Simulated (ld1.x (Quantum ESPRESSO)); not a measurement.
# Pseudopotential generation for Yb: TM, PBE, part 2 of 2

Do these settings give a usable potential? It is generated, then checked for transferability, scattering, ghosts and hardness.

ld1.x (Quantum ESPRESSO) 7.5; PBE, scalar-relativistic. The steps go on from the part before.

## 3. Testing the new file in other configurations

The input, Yb.test.in:

```
 &input
   title='Yb', zed=70., rel=1, dft='PBE', iswitch=2,
   config='[Xe] 4f14 5d0 6s2 6p0'
 /
 &test
   file_pseudo='Yb.UPF', nconf=8,
   configts(1)='4f14 5d0 6s2 6p0',
   configts(2)='4f14 5d0 6s1 6p0',
   configts(3)='4f14 5d0 6s0 6p0',
   configts(4)='4f13 5d0 6s0 6p0',
   configts(5)='4f13 5d0 6s2 6p0',
   configts(6)='4f12 5d0 6s0 6p0',
   configts(7)='4f14 5d0 6s1 6p1',
   configts(8)='4f14 5d1 6s0 6p0'
 /
```

Run with:

```sh
$ ld1.x < Yb.test.in > Yb.test.out
```

Yb.test.out, the pseudopotential blocks, each with the warnings that came before it:

```text
     ---------------------- Testing the pseudopotential ----------------------

     Yb
     scalar relativistic calculation

     atomic number is 70.00   valence charge is 16.00
     dft =PBE   lsd =0 sic =0 latt =0  beta=0.20 tr2=1.0E-14
     mesh =1269 r(mesh) =  99.63413 xmin = -7.00 dx = 0.01250

     n l     nl             e AE (Ry)        e PS (Ry)    De AE-PS (Ry)
     4 3     4F   1(14.00)       -0.22136       -0.22136       -0.00000
     3 2     5D   1( 0.00)       -0.04894       -0.04894       -0.00000
     1 0     6S   1( 2.00)       -0.28800       -0.28800        0.00000
     2 1     6P   1( 0.00)       -0.08127       -0.08127        0.00000

     eps = 7.7E-15  iter = 13

     Etot =  -28119.618122 Ry,  -14059.809061 Ha, -382586.894904 eV
     Etotps =  -252.313424 Ry,    -126.156712 Ha,   -3432.899014 eV

     Ekin =     492.772447 Ry,     246.386224 Ha,    6704.510700 eV
     Encl =    -717.859292 Ry,    -358.929646 Ha,   -9766.973239 eV
     Ehrt =     236.917011 Ry,     118.458506 Ha,    3223.420154 eV
     Ecxc =     -57.021074 Ry,     -28.510537 Ha,    -775.811229 eV
     (Ecc =     -17.504318 Ry,      -8.752159 Ha,    -238.158383 eV)
     Epseu=    -207.122517 Ry,    -103.561258 Ha,   -2818.045399 eV

     ---------------------- End of pseudopotential test ----------------------

     Warning: n=2, l=1 expected 0 nodes, found 1
     ---------------------- Testing the pseudopotential ----------------------

     Yb
     scalar relativistic calculation

     atomic number is 70.00   valence charge is 16.00
     dft =PBE   lsd =0 sic =0 latt =0  beta=0.20 tr2=1.0E-14
     mesh =1269 r(mesh) =  99.63413 xmin = -7.00 dx = 0.01250

     n l     nl             e AE (Ry)        e PS (Ry)    De AE-PS (Ry)
     4 3     4F   1(14.00)       -0.71593       -0.71558       -0.00035
     3 2     5D   1( 0.00)       -0.47471       -0.47626        0.00156
     1 0     6S   1( 1.00)       -0.68165       -0.68298        0.00133
     2 1     6P   1( 0.00)       -0.40642       -0.40642        0.00000

     eps = 6.6E-15  iter = 11

     Etot =  -28119.138079 Ry,  -14059.569039 Ha, -382580.363581 eV
     Etotps =  -251.832674 Ry,    -125.916337 Ha,   -3426.358074 eV
     dEtot_ae =       0.480043 Ry
     dEtot_ps =       0.480750 Ry,   Delta E=      -0.000707 Ry

     Ekin =     493.168087 Ry,     246.584044 Ha,    6709.893651 eV
     Encl =    -710.117925 Ry,    -355.058963 Ha,   -9661.646574 eV
     Ehrt =     229.335149 Ry,     114.667575 Ha,    3120.263660 eV
     Ecxc =     -56.732512 Ry,     -28.366256 Ha,    -771.885145 eV
     (Ecc =     -17.504318 Ry,      -8.752159 Ha,    -238.158383 eV)
     Epseu=    -207.485472 Ry,    -103.742736 Ha,   -2822.983666 eV

     ---------------------- End of pseudopotential test ----------------------

     ---------------------- Testing the pseudopotential ----------------------

     Yb
     scalar relativistic calculation

     atomic number is 70.00   valence charge is 16.00
     dft =PBE   lsd =0 sic =0 latt =0  beta=0.20 tr2=1.0E-14
     mesh =1269 r(mesh) =  99.63413 xmin = -7.00 dx = 0.01250

     n l     nl             e AE (Ry)        e PS (Ry)    De AE-PS (Ry)
     4 3     4F   1(14.00)       -1.29606       -1.29818        0.00212
     3 2     5D   1( 0.00)       -0.98342       -0.98996        0.00654  !
     1 0     6S   1( 0.00)       -1.12126       -1.12766        0.00640  !
     2 1     6P   1( 0.00)       -0.76823       -0.76823        0.00000

     eps = 2.5E-16  iter =  9

     Etot =  -28118.238053 Ry,  -14059.119027 Ha, -382568.118113 eV
     Etotps =  -250.929176 Ry,    -125.464588 Ha,   -3414.065366 eV
     dEtot_ae =       1.380069 Ry
     dEtot_ps =       1.384248 Ry,   Delta E=      -0.004179 Ry

     Ekin =     493.707352 Ry,     246.853676 Ha,    6717.230723 eV
     Encl =    -701.026121 Ry,    -350.513061 Ha,   -9537.946277 eV
     Ehrt =     220.917633 Ry,     110.458817 Ha,    3005.737521 eV
     Ecxc =     -56.425348 Ry,     -28.212674 Ha,    -767.705970 eV
     (Ecc =     -17.504318 Ry,      -8.752159 Ha,    -238.158383 eV)
     Epseu=    -208.102692 Ry,    -104.051346 Ha,   -2831.381364 eV

     ---------------------- End of pseudopotential test ----------------------

     Warning: n=4, l=3 expected 0 nodes, found 1
     ---------------------- Testing the pseudopotential ----------------------

     Yb
     scalar relativistic calculation

     atomic number is 70.00   valence charge is 16.00
     dft =PBE   lsd =0 sic =0 latt =0  beta=0.20 tr2=1.0E-14
     mesh =1269 r(mesh) =  99.63413 xmin = -7.00 dx = 0.01250

     n l     nl             e AE (Ry)        e PS (Ry)    De AE-PS (Ry)
     4 3     4F   1(13.00)       -2.64555       -2.82404        0.17849  !
     3 2     5D   1( 0.00)       -1.84198       -1.89038        0.04841  !
     1 0     6S   1( 0.00)       -1.78208       -1.79788        0.01580  !
     2 1     6P   1( 0.00)       -1.32428       -1.32428        0.00000

     eps = 6.4E-16  iter =  9

     Etot =  -28116.284060 Ry,  -14058.142030 Ha, -382541.532677 eV
     Etotps =  -248.895986 Ry,    -124.447993 Ha,   -3386.402405 eV
     dEtot_ae =       3.334062 Ry
     dEtot_ps =       3.417438 Ry,   Delta E=      -0.083376 Ry

     Ekin =     482.640833 Ry,     241.320417 Ha,    6566.663063 eV
     Encl =    -671.583343 Ry,    -335.791672 Ha,   -9137.356876 eV
     Ehrt =     200.080453 Ry,     100.040227 Ha,    2722.233249 eV
     Ecxc =     -54.611798 Ry,     -27.305899 Ha,    -743.031358 eV
     (Ecc =     -17.504318 Ry,      -8.752159 Ha,    -238.158383 eV)
     Epseu=    -205.422132 Ry,    -102.711066 Ha,   -2794.910482 eV

     ---------------------- End of pseudopotential test ----------------------

     ---------------------- Testing the pseudopotential ----------------------

     Yb
     scalar relativistic calculation

     atomic number is 70.00   valence charge is 16.00
     dft =PBE   lsd =0 sic =0 latt =0  beta=0.20 tr2=1.0E-14
     mesh =1269 r(mesh) =  99.63413 xmin = -7.00 dx = 0.01250

     n l     nl             e AE (Ry)        e PS (Ry)    De AE-PS (Ry)
     4 3     4F   1(13.00)       -1.35653       -1.52833        0.17180  !
     3 2     5D   1( 0.00)       -0.68391       -0.71713        0.03322  !
     1 0     6S   1( 2.00)       -0.80325       -0.80440        0.00115
     2 1     6P   1( 0.00)       -0.48045       -0.48045        0.00000

     eps = 9.4E-15  iter =  9

     Etot =  -28118.852446 Ry,  -14059.426223 Ha, -382576.477352 eV
     Etotps =  -251.475286 Ry,    -125.737643 Ha,   -3421.495563 eV
     dEtot_ae =       0.765676 Ry
     dEtot_ps =       0.838138 Ry,   Delta E=      -0.072462 Ry

     Ekin =     482.436517 Ry,     241.218258 Ha,    6563.883198 eV
     Encl =    -692.207049 Ry,    -346.103524 Ha,   -9417.956686 eV
     Ehrt =     218.019762 Ry,     109.009881 Ha,    2966.309970 eV
     Ecxc =     -55.425829 Ry,     -27.712915 Ha,    -754.106825 eV
     (Ecc =     -17.504318 Ry,      -8.752159 Ha,    -238.158383 eV)
     Epseu=    -204.298686 Ry,    -102.149343 Ha,   -2779.625221 eV

     ---------------------- End of pseudopotential test ----------------------

     Warning: n=1, l=0 expected 0 nodes, found 2
     Warning: n=3, l=2 expected 0 nodes, found 1
     ---------------------- Testing the pseudopotential ----------------------

     Yb
     scalar relativistic calculation

     atomic number is 70.00   valence charge is 16.00
     dft =PBE   lsd =0 sic =0 latt =0  beta=0.20 tr2=1.0E-14
     mesh =1269 r(mesh) =  99.63413 xmin = -7.00 dx = 0.01250

     n l     nl             e AE (Ry)        e PS (Ry)    De AE-PS (Ry)
     4 3     4F   1(12.00)       -4.20091       -4.63037        0.42946  !
     3 2     5D   1( 0.00)       -2.82914       -2.93250        0.10336  !
     1 0     6S   1( 0.00)       -2.52617       -2.52617        0.00000
     2 1     6P   1( 0.00)       -1.97182       -1.97182        0.00000

     eps = 1.4E-16  iter =  9

     Etot =  -28112.872967 Ry,  -14056.436484 Ha, -382495.122397 eV
     Etotps =  -245.188404 Ry,    -122.594202 Ha,   -3335.958176 eV
     dEtot_ae =       6.745155 Ry
     dEtot_ps =       7.125020 Ry,   Delta E=      -0.379865 Ry

     Ekin =     465.992226 Ry,     232.996113 Ha,    6340.147230 eV
     Encl =    -635.572552 Ry,    -317.786276 Ha,   -8647.405095 eV
     Ehrt =     177.164801 Ry,      88.582400 Ha,    2410.449910 eV
     Ecxc =     -52.361066 Ry,     -26.180533 Ha,    -712.408594 eV
     (Ecc =     -17.504318 Ry,      -8.752159 Ha,    -238.158383 eV)
     Epseu=    -200.411813 Ry,    -100.205907 Ha,   -2726.741627 eV

     ---------------------- End of pseudopotential test ----------------------

     BEWARE! Errors in PS-KS equations
     ---------------------- Testing the pseudopotential ----------------------

     Yb
     scalar relativistic calculation

     atomic number is 70.00   valence charge is 16.00
     dft =PBE   lsd =0 sic =0 latt =0  beta=0.20 tr2=1.0E-14
     mesh =1269 r(mesh) =  99.63413 xmin = -7.00 dx = 0.01250

     n l     nl             e AE (Ry)        e PS (Ry)    De AE-PS (Ry)
     4 3     4F   1(14.00)       -0.33766       -0.71558        0.37792  !
     3 2     5D   1( 0.00)       -0.12793       -0.12793        0.00000
     1 0     6S   1( 1.00)       -0.35422       -0.68298        0.32877  !
     2 1     6P   1( 1.00)       -0.13168       -0.14670        0.01501  !

     eps = 7.6E-15  iter = 35

     Etot =  -28119.403492 Ry,  -14059.701746 Ha, -382583.974716 eV
     Etotps =  -251.979367 Ry,    -125.989684 Ha,   -3428.353946 eV
     dEtot_ae =       0.214630 Ry
     dEtot_ps =       0.334056 Ry,   Delta E=      -0.119426 Ry

     Ekin =     493.021394 Ry,     246.510697 Ha,    6707.897786 eV
     Encl =    -710.117926 Ry,    -355.058963 Ha,   -9661.646577 eV
     Ehrt =     229.335149 Ry,     114.667575 Ha,    3120.263661 eV
     Ecxc =     -56.732512 Ry,     -28.366256 Ha,    -771.885145 eV
     (Ecc =     -17.504318 Ry,      -8.752159 Ha,    -238.158383 eV)
     Epseu=    -207.485473 Ry,    -103.742736 Ha,   -2822.983671 eV

     ---------------------- End of pseudopotential test ----------------------

     ---------------------- Testing the pseudopotential ----------------------

     Yb
     scalar relativistic calculation

     atomic number is 70.00   valence charge is 16.00
     dft =PBE   lsd =0 sic =0 latt =0  beta=0.20 tr2=1.0E-14
     mesh =1269 r(mesh) =  99.63413 xmin = -7.00 dx = 0.01250

     n l     nl             e AE (Ry)        e PS (Ry)    De AE-PS (Ry)
     4 3     4F   1(14.00)       -0.61339       -0.59907       -0.01431  !
     3 2     5D   1( 1.00)       -0.41262       -0.41269        0.00007
     1 0     6S   1( 0.00)       -0.63741       -0.63888        0.00147
     2 1     6P   1( 0.00)       -0.37818       -0.37818        0.00000

     eps = 3.9E-15  iter =  9

     Etot =  -28118.921872 Ry,  -14059.460936 Ha, -382577.421942 eV
     Etotps =  -251.615540 Ry,    -125.807770 Ha,   -3423.403819 eV
     dEtot_ae =       0.696250 Ry
     dEtot_ps =       0.697884 Ry,   Delta E=      -0.001634 Ry

     Ekin =     493.202755 Ry,     246.601377 Ha,    6710.365331 eV
     Encl =    -711.788822 Ry,    -355.894411 Ha,   -9684.380282 eV
     Ehrt =     231.013577 Ry,     115.506789 Ha,    3143.099839 eV
     Ecxc =     -56.881583 Ry,     -28.440791 Ha,    -773.913362 eV
     (Ecc =     -17.504318 Ry,      -8.752159 Ha,    -238.158383 eV)
     Epseu=    -207.161467 Ry,    -103.580733 Ha,   -2818.575344 eV

     ---------------------- End of pseudopotential test ----------------------
```

1 test gave no usable energy difference (4f14 5d0 6s1 6p1).

The tests as a table, with energies relative to 4f14 5d0 6s2 6p0. A star marks tests that logged a warning. The frozen-core shift comes from a second all-electron run, not shown, with the core orbitals held at their reference shape; it is that run's ΔE less the relaxed one.

| valence configuration | charge | ΔE all-electron (eV) | error AE − PS (meV) | frozen-core shift (meV) |
| --- | --- | --- | --- | --- |
| 4f14 5d0 6s1 6p0 * | +1 | 6.531 | -9.6 | +8.9 |
| 4f14 5d0 6s0 6p0 | +2 | 18.777 | -57 | +53 |
| 4f13 5d0 6s0 6p0 * | +3 | 45.362 | -1134 | +1425 |
| 4f13 5d0 6s2 6p0 | +1 | 10.418 | -986 | +773 |
| 4f12 5d0 6s0 6p0 * | +4 | 91.773 | -5168 | +5936 |
| 4f14 5d1 6s0 6p0 | +1 | 9.473 | -22 | +12 |

## 4. Does it scatter like the atom?

Taken from the files of the generation run. The phase is arctan(r·u′/u) with u = r·R, unwrapped, with energies in Ry. A pole is an energy at which the radial function vanishes at the test radius. The pseudo phase is shifted by a multiple of π to meet the all-electron one at the reference energy. Levels narrower than the energy grid can be missing from the poles. The last column is the largest difference on the grid between −1 and +1 Ry.

| channel | radius (bohr) | reference (Ry) | poles AE | poles PS | window around the reference with phases within 0.05 rad (Ry) | largest difference near zero (rad) |
| --- | --- | --- | --- | --- | --- | --- |
| s | 4.57 | -0.29 | 0.07, 2.60 | -1.75, 0.07, 2.53 | -1.7 to 3.6 | 0.002 |
| p | 4.57 | -0.08 | 0.65, 3.42 | 0.54, 1.29, 4.14 | below 0.6 | 0.799 |
| d | 4.57 | -0.05 | 0.12, 1.84, 4.89 | 0.12, 1.90 | below 0.7 | 0.080 |
| f | 4.57 | -0.22 | -0.22, 1.51, 3.79 | -0.22, 1.51, 3.83 | below 2.4 | 0.003 |

Phases (rad) along the scan:

| E (Ry) | p AE | p PS | f AE | f PS |
| --- | --- | --- | --- | --- |
| -2.00 | 1.434 | 1.405 | 1.427 | 1.427 |
| -1.52 | 1.378 | 1.376 | 1.409 | 1.409 |
| -1.04 | 1.325 | 1.323 | 1.384 | 1.384 |
| -0.56 | 1.192 | 1.189 | 1.341 | 1.341 |
| -0.08 | 0.077 | 0.077 | -1.880 | -1.880 |
| 0.40 | -1.450 | -1.477 | -2.206 | -2.206 |
| 0.88 | -1.642 | -2.441 | -4.200 | -4.198 |
| 1.36 | -1.816 | -4.738 | -4.660 | -4.658 |
| 1.84 | -2.950 | -4.885 | -4.818 | -4.815 |
| 2.32 | -4.467 | -5.408 | -5.186 | -5.159 |
| 2.80 | -4.630 | -7.508 | -7.520 | -7.493 |
| 3.28 | -4.698 | -7.741 | -7.770 | -7.763 |
| 3.76 | -4.747 | -7.816 | -7.851 | -7.845 |
| 4.24 | -4.802 | -7.863 | -7.913 | -7.905 |
| 4.72 | -4.908 | -7.906 | -8.011 | -7.990 |

## 5. Cutoff and ghost test in a Bessel basis

This step uses the generator's waves and projectors in a separate script. Basis: spherical Bessel functions vanishing at 20 bohr, q² up to the cutoff; potential fixed at the reference.

All-electron valence levels (Ry): 6s -0.2880, 6p -0.0813, 5d -0.0489, 4f -0.2214. The lowest levels of each channel (Ry) by cutoff; the last column sums, over occupied levels, occupation times the distance from the level at 400 Ry. A positive value at high cutoff is not a bound level.

| cutoff (Ry) | s #1 | s #2 | s #3 | p #1 | p #2 | d #1 | f #1 | Σ f·Δε (mRy) |
| --- | --- | --- | --- | --- | --- | --- | --- | --- |
| 8 | -9.9621 | -0.2869 | 0.0012 | -1.4437 | -0.0812 | -0.0230 | 0.0978 | 4468.8 |
| 18 | -17.4522 | -0.2880 | 0.0011 | -5.9535 | -0.0812 | -0.0489 | 0.0978 | 4466.6 |
| 35 | -20.8704 | -0.2880 | -0.1467 | -9.4192 | -0.0812 | -0.0489 | 0.0978 | 4466.6 |
| 55 | -21.8722 | -1.2795 | -0.2880 | -10.4734 | -0.0812 | -0.0489 | 0.0978 | 4466.6 |
| 90 | -22.0720 | -1.7131 | -0.2880 | -10.7878 | -0.0812 | -0.0489 | 0.0978 | 4466.4 |
| 140 | -22.0837 | -1.7550 | -0.2880 | -10.8102 | -0.0812 | -0.0489 | 0.0978 | 4465.7 |
| 230 | -22.0839 | -1.7560 | -0.2880 | -10.8106 | -0.0812 | -0.0489 | -0.2160 | 72.8 |
| 300 | -22.0839 | -1.7560 | -0.2880 | -10.8106 | -0.0812 | -0.0489 | -0.2208 | 6.0 |
| 400 | -22.0839 | -1.7560 | -0.2880 | -10.8106 | -0.0812 | -0.0489 | -0.2212 | 0.0 |

The sum stays within 10 mRy from 300 Ry and within 1 mRy only somewhere over 300 Ry. The sum leaves out empty levels, which can need more. Ghost test: ghost states, bound below the all-electron valence or empty levels of the same l: s at -300.5 eV, p at -147.1 eV, s at -23.9 eV.

## 6. Outcome

This closing draws on all 2 parts.

| quantity | value |
| --- | --- |
| cutoffs for 10 and 1 mRy, occupied levels | 300 Ry and over 300 Ry |
| bound ghosts | s at -300.47 eV, p at -147.09 eV, s at -23.89 eV |
| largest test error (AE − PS) | -5168 meV, for 4f12 5d0 6s0 6p0 (one of 4 tests with a warning) (1 test unsolved) |
| largest phase difference near zero energy, channels read | 0.799 rad |

A bound ghost (s, p) makes it unfit for use: electrons can fall into a state that the atom doesn't have. By total energies transferability is poor: the largest error is 5168 meV on 91.8 eV, for 4f12 5d0 6s0 6p0. That test lies far up in energy; among those under 40 eV, nearer to bonding, the largest error is 986 meV. Freezing the core accounts for most of it. Of the tests 1 gave no usable energy difference, which is a warning in itself. It counts as very hard, with 300 Ry needed at the looser tolerance. The tighter tolerance needs over 300 Ry, and converged work needs a cutoff nearer that. The slowest occupied level is 4f: taken alone it needs 260 Ry to come within 1 mRy, against 10 Ry for 6s. The pseudo curves have poles with no partner nearby in the atom's: s at -1.75 Ry, p at 1.29 Ry. At positive energy that is a spurious or a displaced resonance.

Time and hardware: the run behind this took 3.1 s (wall time) on one thread of Arm Neoverse V2. The machine was shared with other jobs, which can slow a run.
